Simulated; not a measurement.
This script drives the program through its Python package.

Contents of `c2h8b2.xyz`:
```text
12

B    -0.98710    1.37470   -0.09590
B    -0.06980    0.07200   -0.01020
C     0.57440   -0.30460    1.36820
C     0.25010   -0.80310   -1.31160
H    -1.22000    2.07890    0.83180
H    -1.54020    1.72740   -1.13630
H    -0.15690   -0.47990    2.14430
H     1.29700    0.54390    1.71210
H     1.22440   -1.20820    1.32260
H    -0.79340   -1.20110   -1.65370
H     0.83250   -1.66960   -1.05540
H     0.66580   -0.18550   -2.08190
```

Script `run_ip.py`:
```python
"""Removing and adding an electron on C2H8B2 at fixed geometry."""

import dft


def single_point(molecule, charge=0, unpaired=0):
    calc = (
        molecule.calculation()
        .basis(gaussian="def2-SVPD")
        .functional("r2scan")
    )
    if charge:
        calc = calc.charge(charge)
    if unpaired:
        calc = calc.spin("collinear", total=unpaired)
    return calc.run().report["free_energy_ev"]

system = dft.Crystal.molecule_from_extxyz("c2h8b2.xyz")

# total-energy differences at one geometry
parent = single_point(system, 0, 0)
cation = single_point(system, 1, 1)
print(f"E(N)   = {parent:.5f} eV")
print(f"E(N-1) = {cation:.5f} eV  (1 unpaired)")
print(f"vertical ionisation energy {cation - parent:.3f} eV")
anion = single_point(system, -1, 1)
print(f"E(N+1) = {anion:.5f} eV  (1 unpaired)")
print(f"vertical electron affinity {parent - anion:.3f} eV" + ("" if anion < parent else " (unbound in this basis)"))
print(f"fundamental gap IP - EA = {cation + anion - 2 * parent:.3f} eV")
```

It is started by `python run_ip.py`. How long does it take on 1 thread of Arm Neoverse V2, on a shared host, and how much memory does it need?

It took about 44 s, with a peak of 0.45 GiB, for 3 runs of the engine.

```console
$ python run_ip.py
E(N)   = -3550.16130 eV
E(N-1) = -3540.27036 eV  (1 unpaired)
vertical ionisation energy 9.891 eV
E(N+1) = -3551.42428 eV  (1 unpaired)
vertical electron affinity 1.263 eV
fundamental gap IP - EA = 8.628 eV
```

At this unrelaxed geometry removing an electron costs 9.89 eV and adding one releases 1.26 eV.

Total energies depend on the basis set; only differences at equal settings carry meaning. The geometry is a force-field or estimated start, not a minimum of this method, and the basis set is short of its limit. All parts are taken at fixed geometry, without zero-point energy. At an unrelaxed start these energies can be a whole eV from those at the minimum, and a small affinity can change sign.
